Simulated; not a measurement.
This script for a scan of ordered alloys across composition of K-Cs mixtures with the program through its Python package holds a mistake.

`alloy_k.py`
```python
# -*- coding: utf-8 -*-
from collections import Counter
import warnings

import dft as az
import numpy as np


def bcc(A, a):
    return (
        az.Lattice.bcc(a)
        .space_group(229)
        .atom(A, (0, 0, 0))
        .primitive()
    )

A_FIRST, A_LAST = 5.22, 6.07


def run_phase(name, crystal):
    calc = (
        crystal.calculation()
        .functional(az.Functional.PBE)
        .basis(34 * az.Ry)
        .kpoints(spacing=0.3)
        .occupations("gaussian", width=0.05)
        .pseudopotentials("uspp")
        .band_table()
    )
    calc = calc.relax(force_tolerance=0.01, max_steps=30, fix_cell=["shape"])
    return calc.run(threads=1)


def volume_per_atom(outcome):
    return abs(np.linalg.det(outcome.lattice.cell_ang)) / len(outcome.lattice.sites)


def counts(outcome):
    return Counter(site.symbol for site in outcome.lattice.sites)

warnings.simplefilter("ignore")

phases = {}
for k in range(2 + 1):
    a = A_FIRST + (A_LAST - A_FIRST) * k / 2
    cell = bcc("K", a).conventional().resolved()
    sites = [site.position for site in cell.sites if site.symbol == "K"]
    for position in sites[:k]:
        cell = cell.substitution("Cs", at=position, replaces="K")
    phases[f"K{2 - k}Cs{k}"] = cell.resolved()

done = {name: run_phase(name, crystal) for name, crystal in phases.items()}

# mixing quantities against the straight line between the end members, both on this lattice
x = {name: counts(o)["Cs"] / (counts(o)["K"] + counts(o)["Cs"]) for name, o in done.items()}
first, last = min(x, key=x.get), max(x, key=x.get)
energy = {name: o.report["energy_sigma0_ev"] / len(o.lattice.sites) for name, o in done.items()}
volume = {name: volume_per_atom(o) for name, o in done.items()}
rows = []
for name in sorted(done, key=x.get):
    line = lambda table: (1 - x[name]) * table[first] + x[name] * table[last]
    rows.append((name, x[name], 1000 * (energy[name] - line(energy)), volume[name], 100 * (volume[name] / line(volume) - 1)))
print("      cell       x(Cs)  E_mix (meV/atom)  V (A^3/atom)  excess V (%)")
for row in rows:
    print(f"{str(row[0]):>10}  {row[1]:10.3f}  {row[2]:+16.1f}  {row[3]:12.3f}  {row[4]:+12.2f}")
```

```console
$ python alloy_k.py
Traceback (most recent call last):
  File "alloy_k.py", line 52, in <module>
    done = {name: run_phase(name, crystal) for name, crystal in phases.items()}
                  ~~~~~~~~~^^^^^^^^^^^^^^^
  File "alloy_k.py", line 27, in run_phase
    .pseudopotentials("uspp")
     ~~~~~~~~~~~~~~~~^^^^^^^^
  ...
dft.errors.InputError: .pseudopotentials('uspp'): not one of nc, nc_fr, paw, paw_fr, all_electron  [hamiltonian.pseudopotentials.kind]
```
(Library frames cut from the traceback.)

Find the fault and give the corrected script.

The fault: that kind of potential isn't served. The correction:

```diff
--- before
+++ after
@@ -26,3 +26,2 @@
         .occupations("gaussian", width=0.05)
-        .pseudopotentials("uspp")
         .band_table()
```

After the fix:

```console
$ python alloy_k.py
      cell       x(Cs)  E_mix (meV/atom)  V (A^3/atom)  excess V (%)
     K2Cs0       0.000              +0.0        73.764         +0.00
     K1Cs1       0.500              +8.8        94.766         -1.02
     K0Cs2       1.000              +0.0       117.723         +0.00
```

Notes:
- Atoms and volume are relaxed with the cell's shape held, which in cells of lower than cubic symmetry can hide stresses and shift volumes.
- These are small ordered cells, with both end members on the same lattice, which need not be their own; they aren't random solutions. Differences under about 40 meV an atom lie within the error of mesh and functional.
- The cells are prototypes set up for this calculation and needn't exist.
- It ran for 18 s on 1 thread of Intel(R) Xeon(R) CPU @ 2.60GHz (Ice Lake), with other jobs on the host, peak memory 0.54 GiB.

(A comment or docstring line of the script was reworded after the run, the code is as it ran.)
